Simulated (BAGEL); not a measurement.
**C2HBCl2 (BCl2(CCH)): HF/STO-3G (density fitting with qzvpp-jkfit)**

What is the electronic atomisation energy of C2HBCl2 (BCl2(CCH)) at HF/STO-3G (density fitting with qzvpp-jkfit)? 

The results are computed with BAGEL 1.2.2.

26 further runs of the same task are left out: 26 set aside as unsound or not needed.

## Step 1: The system as given

C2HBCl2 has 6 atoms, charge 0, and is taken as a singlet. SMILES: `C#CB(Cl)Cl`. The shape is that of a GFN2-xTB optimisation.

Bond lengths: B1–Cl2 1.719 Å, B1–Cl3 1.721 Å, B1–C4 1.510 Å, C4–C5 1.205 Å, C5–H6 1.052 Å. Angles: Cl2–B1–Cl3 119.8°, Cl2–B1–C4 120.1°, Cl3–B1–C4 120.1°, B1–C4–C5 179.8°, C4–C5–H6 179.6°.

## Step 2: The energy at HF/STO-3G (density fitting with qzvpp-jkfit)

input.json reads:

```json
{ "bagel" : [

{
  "title" : "molecule",
  "basis" : "sto-3g",
  "df_basis" : "qzvpp-jkfit",
  "angstrom" : true,
  "geometry" : [
    { "atom" : "B", "xyz" : [       0.523340,       0.903900,       0.004700 ] },
    { "atom" : "Cl", "xyz" : [       2.241910,       0.906120,       0.056480 ] },
    { "atom" : "Cl", "xyz" : [      -0.333400,       2.396080,      -0.039790 ] },
    { "atom" : "C", "xyz" : [      -0.233300,      -0.403220,      -0.002570 ] },
    { "atom" : "C", "xyz" : [      -0.833730,      -1.447470,      -0.006960 ] },
    { "atom" : "H", "xyz" : [      -1.364810,      -2.355420,      -0.011860 ] }
  ]
},

{ "title" : "hf" },

{ "title" : "print", "file" : "orbitals.molden", "orbitals" : true }

]}
```

Run with:

```console
$ BAGEL_NUM_THREADS=1 BAGEL input.json > input.out
```

The program printed:

```text
* using 1 threads per process

  ===============================================================
  ===============================================================

  *** Geometry ***

  { "atom" : "B", "xyz" : [      0.988969,      1.708123,      0.008882 ] },
  { "atom" : "Cl", "xyz" : [      4.236596,      1.712319,      0.106732 ] },
  { "atom" : "Cl", "xyz" : [     -0.630035,      4.527935,     -0.075192 ] },
  { "atom" : "C", "xyz" : [     -0.440873,     -0.761975,     -0.004857 ] },
  { "atom" : "C", "xyz" : [     -1.575521,     -2.735322,     -0.013152 ] },
  { "atom" : "H", "xyz" : [     -2.579117,     -4.451099,     -0.022412 ] },

  Number of auxiliary basis functions:      499

  Since a DF basis is specified, we compute 2- and 3-index integrals:
    o Being stored without compression. Storage requirement is 0.005 GB

  Number of basis functions:       34
  Number of electrons      :       52

    * METHOD: MOLECULE                             0.19

  *** RHF ***

  === Nuclear Repulsion ===
   211.0698193171

      * DIIS with orbital gradients will be used.

  === RHF iteration (sto-3g) ===
      0      -1008.82728782          0.01366898           0.03
      1      -1008.91728011          0.00512168           0.03
      2      -1008.92575593          0.00187324           0.03
      3      -1008.92678573          0.00062977           0.03
      4      -1008.92695024          0.00012484           0.03
      5      -1008.92696664          0.00006134           0.03
      6      -1008.92697178          0.00001776           0.03
      7      -1008.92697214          0.00000418           0.03
      8      -1008.92697216          0.00000113           0.03
      9      -1008.92697216          0.00000065           0.03
     10      -1008.92697216          0.00000015           0.03
     11      -1008.92697216          0.00000003           0.03
     12      -1008.92697216          0.00000002           0.03
     13      -1008.92697216          0.00000001           0.03
    * SCF iteration converged.

    * Permanent dipole moment:
           (    0.466678,     0.811693,     0.003506) a.u.

    * METHOD: HF                                   0.49

    * METHOD: PRINT                                0.00

  ===============================================================
```

Wall time 0.81 s (1 thread of Arm Neoverse V1, shared host).

## Step 3: The B atom at the same level

input.json reads:

```json
{ "bagel": [

{
  "title": "molecule",
  "basis": "sto-3g",
  "df_basis": "qzvpp-jkfit",
  "angstrom": "true",
  "geometry": [
    { "atom": "B", "xyz": [    0.000000,    0.000000,    0.000000 ] }
  ]
},
{ "title": "uhf", "nopen": 1 },
{ "title": "print", "file": "orbitals.molden", "orbitals": "true" }

]}
```

Run the same way, it converges to -24.14912 Eh (log not shown).

## Step 4: The C atom at the same level

job.json reads:

```json
{ "bagel": [

{
  "title": "molecule",
  "basis": "sto-3g",
  "df_basis": "qzvpp-jkfit",
  "angstrom": true,
  "geometry": [
    { "atom": "C", "xyz": [    0.000000,    0.000000,    0.000000 ] }
  ]
},
{
  "title": "uhf",
  "nopen": 2
},
{
  "title": "print",
  "file": "orbitals.molden",
  "orbitals": true
}

]}
```

Run the same way, it converges to -37.19852 Eh (log not shown).

## Step 5: The Cl atom, same level

input.json reads:

```json
{ "bagel" : [

{
  "title" : "molecule",
  "basis" : "sto-3g",
  "df_basis" : "qzvpp-jkfit",
  "angstrom" : "true",
  "geometry" : [
    { "atom" : "Cl", "xyz" : [    0.000000,    0.000000,    0.000000 ] }
  ]
},
{
  "title" : "uhf",
  "nopen" : 1
},
{
  "title" : "print",
  "file" : "orbitals.molden",
  "orbitals" : "true"
}

]}
```

Run the same way, it converges to -454.54245 Eh (log not shown).

## Step 6: The H atom

hf.json reads:

```json
{ "bagel" : [

{
  "title" : "molecule",
  "basis" : "sto-3g",
  "df_basis" : "qzvpp-jkfit",
  "angstrom" : "true",
  "geometry" : [
    { "atom" : "H", "xyz" : [       0.000000,       0.000000,       0.000000 ] }
  ]
},

{
  "title" : "uhf",
  "nopen" : 1
},

{
  "title" : "print",
  "file" : "orbitals.molden",
  "orbitals" : "true"
}

]}
```

Run the same way, it converges to -0.46658 Eh (log not shown).

## Step 7: Summary of results

Level: HF/STO-3G (density fitting with qzvpp-jkfit).

| quantity | value |
| --- | --- |
| molecule: total energy | -1008.92697 Eh |
| molecule: dipole moment | 2.38 D |
| molecule: HOMO energy | -10.13 eV |
| molecule: LUMO energy | 4.10 eV |
| molecule: HOMO–LUMO gap | 14.23 eV |
| B atom: total energy | -24.14912 Eh |
| B atom: dipole moment | 0.00 D |
| B atom: ⟨S²⟩ | 0.750 |
| C atom: total energy | -37.19852 Eh |
| C atom: dipole moment | 0.00 D |
| C atom: ⟨S²⟩ | 2.000 |
| Cl atom: total energy | -454.54245 Eh |
| Cl atom: dipole moment | 0.00 D |
| Cl atom: ⟨S²⟩ | 0.750 |
| H atom: total energy | -0.46658 Eh |
| H atom: dipole moment | 0.00 D |
| H atom: ⟨S²⟩ | 0.750 |
| electronic atomisation energy | 22.567 eV |

Taking the molecule apart into free atoms costs 22.57 eV (520 kcal/mol), before zero-point energy and without spin-orbit coupling. Hartree–Fock lacks the correlation of the bonding pairs, which as a rule makes this value much too low; in minimal bases other errors can mask that. In a minimal basis such a difference can be off by several eV, whatever the method.
